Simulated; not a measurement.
# Lu2NF3: a trial structure relaxed

Aim: relax a trial structure of Lu2NF3 and see where it ends.

Computed with an electronic-structure code (DFT PBE, scalar-relativistic, plane waves, PAW, unless a step's input says otherwise).

### 1 The starting structure

It takes space group Cmmm (No. 65, orthorhombic). Conventional cell: a = 4.678 Å, b = 10.057 Å, c = 3.671 Å, α = 90.00°, β = 90.00°, γ = 90.00°. Lu (site symmetry m2m) has 5 F at 1.99 to 2.44 Å as nearest neighbours. N (site symmetry mmm) has 6 F at 2.33 to 2.34 Å as nearest neighbours. F (site symmetry mmm) is surrounded by 2 N at 2.34 Å and 4 Lu at 2.44 Å. Around F (site symmetry m2m) lie 1 Lu at 1.99 Å.

Structure file:

```xyz
6
Lattice="2.3388 -5.0283 0.0000 2.3388 5.0283 0.0000 0.0000 0.0000 3.6706" Properties=species:S:1:pos:R:3 pbc="T T T"
Lu    2.3388   -1.6040    1.8353
Lu    2.3388    1.6040    1.8353
N     0.0000    0.0000    0.0000
F     2.3388    0.0000    0.0000
F     2.3388   -3.5892    1.8353
F     2.3388    3.5892    1.8353
```

A structure generator made this guess: species swapped into a database cell of Li2PrO3 (Cmmm, No. 65), with Lu on the Li sites, N on the Pr sites and F on the O sites. The dimensions are guesses.

### 2 A first look at the guess

input.yaml reads:

```yaml
crystal:
  lattice:
    - [2.33879742, -5.02828305, 0.0]
    - [2.33879742, 5.02828305, 0.0]
    - [0.0, 0.0, 3.67064615]
  atoms:
    - { symbol: Lu, position: [0.6595, 0.3405, 0.5] }
    - { symbol: Lu, position: [0.3405, 0.6595, 0.5] }
    - { symbol: "N", position: [0.0, 0.0, 0.0] }
    - { symbol: F, position: [0.5, 0.5, 0.0] }
    - { symbol: F, position: [0.85689999, 0.14310001, 0.5] }
    - { symbol: F, position: [0.14310001, 0.85689999, 0.5] }
basis:
  ecutwfc: 420
kpoints:
  mp_grid: { grid: [4, 4, 6] }
hamiltonian:
  xc: pbe
scf:
  occupations: { method: gaussian, width: 0.1 }
  lower_state_search: "off"
output:
  forces: true
  stress: true
  eigenvalues: true
```

On the command line:

```bash
$ dft run input.yaml --threads 1 --pin off --max-ram 2560MiB --backend cpu --events-out ev --progress --plain --runs-dir out
```

Output, shortened:

```text
[...]
SCF converged after 10 iterations
Free energy (F): -32270.375524 eV
[...]
E sigma→0 (E₀):  -32270.359954 eV
Entropy (-TS):   -0.031139 eV (-5.190 meV/atom)
Fermi energy:    12.466928 eV
[...]
--- Forces (eV/Å), atoms counted from 1 ---
  atom   1  Lu     0.00000000     3.67363242     0.00000000
  atom   2  Lu     0.00000000    -3.67363242     0.00000000
  atom   3  N      0.00000000     0.00000000     0.00000000
  atom   4  F      0.00000000     0.00000000     0.00000000
  atom   5  F      0.00000000     0.33783216     0.00000000
  atom   6  F      0.00000000    -0.33783216     0.00000000
[...]
--- Stress (GPa, compression-positive) ---
        8.935379       0.000000       0.000000
        0.000000      24.457773       0.000000
        0.000000       0.000000       2.427886
  P = ⅓ Tr σ = 11.9403 GPa (119.403 kbar)
--- Band table (eV; the first three rows and the last of 28) ---
[...]
```

Wall time 9.3 s (1 thread of Arm Neoverse V2, shared host); peak memory 0.39 GiB.

The probe gives pressure 11.9 GPa, largest force 3.67 eV/Å, gap on this mesh none (metal). A guess like this is first relaxed loosely on the coarse mesh.

### 3 Rough relaxation on the coarse mesh

input.yaml, as its differences from that of step 2:

```diff
@@ -25 +25,6 @@
   eigenvalues: true
+relax:
+  adjacent_minimum: "off"
+  f_tol: 0.04
+  max_steps: 70
+  cell: { stress_tol: 0.4 }
```

On the command line:

```bash
$ dft run input.yaml --threads 1 --pin off --max-ram 2560MiB --backend cpu --events-out ev --progress --plain --runs-dir out
```

Output:

```text
Warning: RAYON_NUM_THREADS=1 ignored (pool sized by the plan → 1); use --threads N
Engine: dft, aarch64-unknown-linux-gnu
Pseudopotentials: kind: paw
Pseudopotential: Lu, paw, valence charge 25, recommended cutoff 420 eV (normal), Lu.paw
Pseudopotential: N, paw, valence charge 5, recommended cutoff 420 eV (normal), N.paw
Pseudopotential: F, paw, valence charge 7, recommended cutoff 420 eV (normal), F.paw
Functional definition: PBE
  parameter kappa = 0.804
  parameter beta = 0.06672455060314922
  exchange = pbe_x(kappa = kappa, mu = beta*pi^2/3)
  correlation = pbe_c(beta = beta)
Crystal: 6 atoms, lattice volume = 86.335 Å³
Basis set: ecut = 420 eV, 1675 PW (Γ), exchange–correlation on 80×80×50 points (8 copies of the dense FFT grid, shifted against one another)
Bands: 46, of which v1, the nominal top of the filled ones, is band 38 counted from 1 (37 counted from 0)
Symmetry: 8 space group operations
Space group: Cmmm (ITA 65), of the structure as read, at distance tolerance 4.4e-5 Å
k-points: 28 of 96
Non-local potential: Lu, projectors of the file, l = 0: 3, l = 1: 2, l = 2: 2, l = 3: 3
Non-local potential: N, projectors of the file, l = 0: 2, l = 1: 2, l = 2: 1
Non-local potential: F, projectors of the file, l = 0: 2, l = 1: 2, l = 2: 1
PAW form: soft (Blöchl's): semilocal exchange-correlation on the pseudo side does not see the compensation charge
PAW one-centre angular grid: Lu, 590 points (default); XC on 64 Gauss nodes
PAW one-centre angular grid: N, 110 points (default); XC on 64 Gauss nodes
PAW one-centre angular grid: F, 110 points (default); XC on 64 Gauss nodes
Initial density: superposition of atomic densities (neutral atoms: chi_scale 0, normalization atom), corrected by the library's trained network
Initial wavefunctions: pseudopotential atomic-orbital guess
Functional: x = pbe(κ = 0.804, μ = 0.2195149727645171), c = pbe(β = 0.06672455060314922)
SCF iter   1: F=—  HF=-32270.476990 eV  |F-HF|=—  |Δ(HF+E_count)|=         —  Δρ=3.76e-2  dr2=1.85e0  ethr=1.77e-3  ⟨swp⟩=6.1  Hψ=6066  notcnv=0
preconditioner: auto → Kerker (q_TF=auto, 2.671 Å⁻¹)  [metal: Δε(μ)=0.029 eV  Ē_g=13.834 eV  σ=0.100 eV  W_gap=0.16  n_scr=26 (ndim 8)  ℏωp=33.9 eV  f_vac=0.000  D(μ)=4.46/eV (n_scr^D=44)]
SCF iter   2: F=—  HF=-32270.388020 eV  |F-HF|=—  |Δ(HF+E_count)|=   8.90e-2  Δρ=1.18e-2  dr2=2.37e-1  ethr=1.77e-3  ⟨swp⟩=2.0  Hψ=1830  notcnv=0
SCF iter   3: F=—  HF=-32270.377041 eV  |F-HF|=—  |Δ(HF+E_count)|=   1.10e-2  Δρ=3.61e-3  dr2=4.17e-3  ethr=3.12e-4  ⟨swp⟩=2.0  Hψ=1740  notcnv=0  defer=5
SCF iter   4: F=—  HF=-32270.375609 eV  |F-HF|=—  |Δ(HF+E_count)|=   1.43e-3  Δρ=1.98e-3  dr2=1.78e-3  ethr=5.48e-6  ⟨swp⟩=3.0  Hψ=3013  notcnv=0  defer=23
SCF iter   5: F=—  HF=-32270.375699 eV  |F-HF|=—  |Δ(HF+E_count)|=   8.95e-5  Δρ=6.98e-4  dr2=7.09e-4  ethr=2.34e-6  ⟨swp⟩=2.3  Hψ=2078  notcnv=0  defer=27
SCF iter   6: F=—  HF=-32270.375750 eV  |F-HF|=—  |Δ(HF+E_count)|=   5.15e-5  Δρ=6.22e-4  dr2=2.81e-4  ethr=9.33e-7  ⟨swp⟩=2.4  Hψ=2392  notcnv=0  defer=27
SCF iter   7: F=—  HF=-32270.375751 eV  |F-HF|=—  |Δ(HF+E_count)|=   2.21e-7  Δρ=8.62e-5  dr2=9.79e-6  ethr=3.70e-7  ⟨swp⟩=1.5  Hψ=1320  notcnv=0  defer=27
SCF iter   8: F=—  HF=-32270.375524 eV  |F-HF|=—  |Δ(HF+E_count)|=   2.27e-4  Δρ=4.84e-5  dr2=2.38e-6  ethr=1.29e-8  ⟨swp⟩=2.5  Hψ=2668  notcnv=0  defer=27
SCF iter   9: F=—  HF=-32270.375524 eV  |F-HF|=—  |Δ(HF+E_count)|=  9.82e-11  Δρ=2.47e-5  dr2=5.19e-7  ethr=3.13e-9  ⟨swp⟩=2.3  Hψ=2277  notcnv=0  defer=27
SCF iter  10: F=-32270.375524 eV  HF=-32270.375524 eV  |F-HF|=2.41e-8  |Δ(HF+E_count)|=   3.85e-8  Δρ=7.83e-6  dr2=4.67e-8  ethr=1.32e-10  ⟨swp⟩=11.9  Hψ=8739  notcnv=0
SCF 1 converged in 10 iterations: F = -32270.375524 eV  dr2 = 4.67e-8
relax step   1: F+E_penalty+E_count = -32270.37552386 eV  Δ(F+E_penalty+E_count) = +0.000e0 eV  max|allowed force component| = 3.674e0 eV/Å  Δτ_max = 0.0000 Å  P = +11.940 GPa  Ω = 86.335 Å³  (10 SCF iters, dr2 threshold 1.00e-7 eV, accepted)
[... from here on, the SCF cycles and remarks between the steps are left out ...]
relax step   2: F+E_penalty+E_count = -32272.05190999 eV  Δ(F+E_penalty+E_count) = -1.676e0 eV  max|allowed force component| = 1.485e0 eV/Å  Δτ_max = 0.1951 Å  P = +2.533 GPa  Ω = 92.503 Å³  energy of the carried Pulay correction = -2.004e-2 eV  (13 SCF iters, dr2 threshold 6.00e-7 eV, accepted)
relax step   3: F+E_penalty+E_count = -32273.05824530 eV  Δ(F+E_penalty+E_count) = -1.006e0 eV  max|allowed force component| = 1.280e0 eV/Å  Δτ_max = 0.1460 Å  P = -0.371 GPa  Ω = 94.235 Å³  energy of the carried Pulay correction = -2.542e-2 eV  (11 SCF iters, dr2 threshold 6.00e-7 eV, accepted)
relax step   4: F+E_penalty+E_count = -32274.03654548 eV  Δ(F+E_penalty+E_count) = -9.783e-1 eV  max|allowed force component| = 8.807e-1 eV/Å  Δτ_max = 0.1089 Å  P = -0.373 GPa  Ω = 91.534 Å³  energy of the carried Pulay correction = -1.698e-2 eV  (10 SCF iters, dr2 threshold 6.00e-7 eV, accepted)
relax step   5: F+E_penalty+E_count = -32274.67472306 eV  Δ(F+E_penalty+E_count) = -6.382e-1 eV  max|allowed force component| = 9.801e-2 eV/Å  Δτ_max = 0.1164 Å  P = +0.143 GPa  Ω = 88.527 Å³  energy of the carried Pulay correction = -7.283e-3 eV  (12 SCF iters, dr2 threshold 6.00e-7 eV, accepted)
relax step   6: F+E_penalty+E_count = -32274.79941127 eV  Δ(F+E_penalty+E_count) = -1.247e-1 eV  max|allowed force component| = 2.300e-1 eV/Å  Δτ_max = 0.0142 Å  P = -1.664 GPa  Ω = 86.723 Å³  energy of the carried Pulay correction = -1.305e-3 eV  (10 SCF iters, dr2 threshold 6.00e-7 eV, accepted)
relax step   7: F+E_penalty+E_count = -32274.82129654 eV  Δ(F+E_penalty+E_count) = -2.189e-2 eV  max|allowed force component| = 2.419e-2 eV/Å  Δτ_max = 0.0139 Å  P = +0.694 GPa  Ω = 85.615 Å³  energy of the carried Pulay correction = +2.430e-3 eV  (8 SCF iters, dr2 threshold 6.00e-7 eV, accepted)
relax step   8: F+E_penalty+E_count = -32274.82074005 eV  Δ(F+E_penalty+E_count) = +5.565e-4 eV  max|allowed force component| = 2.967e-2 eV/Å  Δτ_max = 0.0032 Å  P = -0.129 GPa  Ω = 86.013 Å³  energy of the carried Pulay correction = +1.083e-3 eV  (9 SCF iters, dr2 threshold 6.00e-7 eV, accepted)
relax step   9: F+E_penalty+E_count = -32274.82128830 eV  Δ(F+E_penalty+E_count) = -5.483e-4 eV  max|allowed force component| = 1.234e-2 eV/Å  Δτ_max = 0.0030 Å  P = -0.029 GPa  Ω = 86.109 Å³  energy of the carried Pulay correction = +7.583e-4 eV  (9 SCF iters, dr2 threshold 6.00e-7 eV, accepted)
relax step  10: F+E_penalty+E_count = -32275.22012445 eV  Δ(F+E_penalty+E_count) = -3.988e-1 eV  max|allowed force component| = 9.562e-2 eV/Å  Δτ_max = 0.0000 Å  P = +4.618 GPa  Ω = 86.109 Å³  stress off target by 1.28e1 GPa  SCF on the basis re-selected at this cell (its energy is not comparable with the rows above)  (12 SCF iters)
relax step  11: F+E_penalty+E_count = -32275.40709826 eV  Δ(F+E_penalty+E_count) = -1.870e-1 eV  max|allowed force component| = 1.949e-1 eV/Å  Δτ_max = 0.0241 Å  P = +2.075 GPa  Ω = 87.188 Å³  energy of the carried Pulay correction = -4.304e-3 eV  (12 SCF iters, dr2 threshold 6.00e-7 eV, accepted)
relax step  12: F+E_penalty+E_count = -32275.45317775 eV  Δ(F+E_penalty+E_count) = -4.608e-2 eV  max|allowed force component| = 6.151e-2 eV/Å  Δτ_max = 0.0056 Å  P = -0.627 GPa  Ω = 88.613 Å³  energy of the carried Pulay correction = -9.748e-3 eV  (9 SCF iters, dr2 threshold 6.00e-7 eV, accepted)
relax step  13: F+E_penalty+E_count = -32275.45619286 eV  Δ(F+E_penalty+E_count) = -3.015e-3 eV  max|allowed force component| = 8.384e-3 eV/Å  Δτ_max = 0.0046 Å  P = -0.026 GPa  Ω = 88.153 Å³  energy of the carried Pulay correction = -8.198e-3 eV  (8 SCF iters, dr2 threshold 6.00e-7 eV, accepted)
relax step  14: F+E_penalty+E_count = -32275.49094773 eV  Δ(F+E_penalty+E_count) = -3.475e-2 eV  max|allowed force component| = 9.342e-3 eV/Å  Δτ_max = 0.0000 Å  P = +0.535 GPa  Ω = 88.153 Å³  stress off target by 1.62e0 GPa  SCF on the basis re-selected at this cell (its energy is not comparable with the rows above)  (8 SCF iters)
relax step  15: F+E_penalty+E_count = -32275.49583462 eV  Δ(F+E_penalty+E_count) = -4.887e-3 eV  max|allowed force component| = 2.063e-2 eV/Å  Δτ_max = 0.0037 Å  P = +0.164 GPa  Ω = 88.407 Å³  energy of the carried Pulay correction = -9.771e-4 eV  (8 SCF iters, dr2 threshold 6.00e-7 eV, accepted)
relax step  16: F+E_penalty+E_count = -32275.49717071 eV  Δ(F+E_penalty+E_count) = -1.336e-3 eV  max|allowed force component| = 2.067e-2 eV/Å  Δτ_max = 0.0000 Å  P = +0.174 GPa  Ω = 88.407 Å³  stress off target by 4.75e-1 GPa  SCF on the basis re-selected at this cell (its energy is not comparable with the rows above)  (6 SCF iters)
relax step  17: F+E_penalty+E_count = -32275.49725776 eV  Δ(F+E_penalty+E_count) = -8.706e-5 eV  max|allowed force component| = 9.250e-4 eV/Å  Δτ_max = 0.0019 Å  P = +0.012 GPa  Ω = 88.515 Å³  energy of the carried Pulay correction = -4.061e-4 eV  (6 SCF iters, dr2 threshold 5.65e-7 eV, accepted)
relax step  18: F+E_penalty+E_count = -32275.49767846 eV  Δ(F+E_penalty+E_count) = -4.207e-4 eV  max|allowed force component| = 1.114e-3 eV/Å  Δτ_max = 0.0000 Å  P = +0.014 GPa  Ω = 88.515 Å³  stress off target by 3.55e-2 GPa  SCF on the basis re-selected at this cell (its energy is not comparable with the rows above)  (5 SCF iters)
basis re-selected at this cell: Δ(F+E_penalty+E_count) = -4.207e-4 eV, ΔP = +0.002 GPa vs the last step (what re-selecting the basis moved, of the pressure what is left beyond the Pulay correction that the steps carried, after the strain that the cell walked since its last selection, with what the two solves' SCF thresholds leave and, on support functions, any second-order correction that the steps lacked; it is no measure of the basis error at this ecutwfc). This SCF's stress stands 3.55e-2 GPa from its target on what of the cell is left free (relax.cell.stress_tol is 4.00e-1 GPa) and its largest allowed force component is 1.11e-3 eV/Å (relax.f_tol is 4.00e-2 eV/Å): within both
SCF converged after 5 iterations
Free energy (F): -32275.497678 eV
Harris-Foulkes:  -32275.497678 eV  (|F-HF|=6.33e-9)
Internal energy: -32275.482856 eV  (E = F + TS)
E sigma→0 (E₀):  -32275.490267 eV
Entropy (-TS):   -0.014823 eV (-2.470 meV/atom)
Fermi energy:    12.429837 eV
--- Per-component energies (eV) ---
  E_band       = -140.590498
  E_kinetic    = 1575.362771
  E_local      = -15817.384502  (includes V_loc(G=0)·N_el)
  E_nonlocal   = 1421.717770
  E_hartree    = 6541.140147
  E_xc         = -733.031972
  E_vxc        = -896.060209  (∫ρ·V_xc dr)
  E_paw        = -15474.485168  (= ΣΔE_a)
  E_vpaw       = 493.486246  (= ΣTr[D̂ρ^β])
  E_aug_tail   = 0.006337  (compensation charges beyond the density's cutoff)
  E_ewald      = -9788.808237
  E_smearing   = -0.014823  (= −TS)
  E_closure    = -0.000000  (closes the sum)
  Σ components = -32275.497678   (vs F -32275.497678, Δ=0.00e0)
--- Forces (eV/Å), atoms counted from 1 ---
  atom   1  Lu     0.00000000     0.00059835     0.00000000
  atom   2  Lu     0.00000000    -0.00059835     0.00000000
  atom   3  N     -0.00000000     0.00000000     0.00000000
  atom   4  F     -0.00000000     0.00000000     0.00000000
  atom   5  F      0.00000000     0.00111373     0.00000000
  atom   6  F      0.00000000    -0.00111373     0.00000000
  max |Σ_I F_I| component: 1.42e-29 eV/Å
--- Stress (GPa, compression-positive) ---
        0.001416       0.000000       0.000000
        0.000000       0.035483       0.000000
        0.000000       0.000000       0.004786
  P = ⅓ Tr σ = 0.0139 GPa (0.139 kbar)
--- Band table (eV; the first three rows and the last of 28) ---
  k-point 0: bands = ["-45.2311", "-45.2221", "-16.9006", "-15.9543", "-15.9193", "-15.8989", "-15.6419", "-15.6113", "-14.4439", "-13.5155", "-13.3206", "-0.0284", "3.0848", "3.1893", "3.2464", "3.6418", "3.7803", "4.6169", "4.9609", "5.4501", "5.6028", "6.0882", "6.1238", "6.1283", "6.1290", "6.1373", "6.1586", "6.1633", "6.1718", "6.1753", "6.1789", "6.1941", "6.2344", "6.2998", "6.3151", "10.1558", "10.4959", "12.4585", "12.6418", "13.4424", "13.6335", "16.2274", "16.3248", "16.4554", "16.4860", "16.4888"]
[... 3 lines left out ...]
--- Relaxed structure (14 steps of the walk, 14 accepted, 4 SCFs on fresh bases) ---
  F+E_penalty+E_count = -32275.49767846 eV   max|allowed force component| = 1.114e-3 eV/Å   (the final SCF, on the basis selected at the relaxed cell)
  cell:  # Å, volume = 88.5150 Å³
    - [1.9977945916858275, -6.7685406549750216, 0.0]
    - [1.9977945916858275, 6.7685406549750216, 0.0]
    - [0.0, 0.0, 3.2729615032434727]
  atoms:
    - { symbol: Lu, position: [0.6277723862035014, 0.37222761379649855, 0.49999999999999994] }
    - { symbol: Lu, position: [0.37222761379649855, 0.6277723862035014, 0.49999999999999994] }
    - { symbol: N, position: [-4.599909375896696e-19, 4.599909375896694e-19, 0.0] }
    - { symbol: F, position: [0.5, 0.5, 0.0] }
    - { symbol: F, position: [0.7970268313522183, 0.2029731686477816, 0.49999999999999994] }
    - { symbol: F, position: [0.2029731686477816, 0.7970268313522183, 0.49999999999999994] }
```

It took 3.7 min on 1 thread of Arm Neoverse V2, shared host; peak memory 0.42 GiB.

The steps of the relaxation:

```csv
step,energy from step 1 (eV/cell),largest force component (eV/Å),pressure (GPa),volume (Å³)
1,0.0000,3.6736,11.94,86.33
2,-1.6764,1.4850,2.53,92.50
3,-2.6827,1.2802,-0.37,94.23
4,-3.6610,0.8807,-0.37,91.53
5,-4.2992,0.0980,0.14,88.53
6,-4.4239,0.2300,-1.66,86.72
7,-4.4458,0.0242,0.69,85.62
8,-4.4452,0.0297,-0.13,86.01
9,-4.4458,0.0123,-0.03,86.11
10,-4.8446,0.0956,4.62,86.11
11,-5.0316,0.1949,2.08,87.19
12,-5.0777,0.0615,-0.63,88.61
13,-5.0807,0.0084,-0.03,88.15
14,-5.1154,0.0093,0.53,88.15
15,-5.1203,0.0206,0.16,88.41
16,-5.1216,0.0207,0.17,88.41
17,-5.1217,0.0009,0.01,88.52
18,-5.1222,0.0011,0.01,88.52
```

Step 1 is the start. Steps 10, 14, 16, 18 each repeat the geometry before them on a plane-wave basis chosen anew, so the energy can jump there without any move.

Lengths and angles in the start's conventional setting:

|  | before | after | change |
| --- | --- | --- | --- |
| a (Å) | 4.678 | 3.996 | -14.6 % |
| b (Å) | 10.057 | 13.537 | +34.6 % |
| c (Å) | 3.671 | 3.273 | -10.8 % |
| volume (Å³/atom) | 14.39 | 14.75 | +2.5 % |
| shortest distance (Å) | 1.985 | 1.998 | +0.6 % |
| space group (0.01 Å) | Cmmm | Cmmm | same |

Forces and stress were held to the start's 8 operations: a distortion of lower symmetry was not tested.

[end of part 1 of 2]
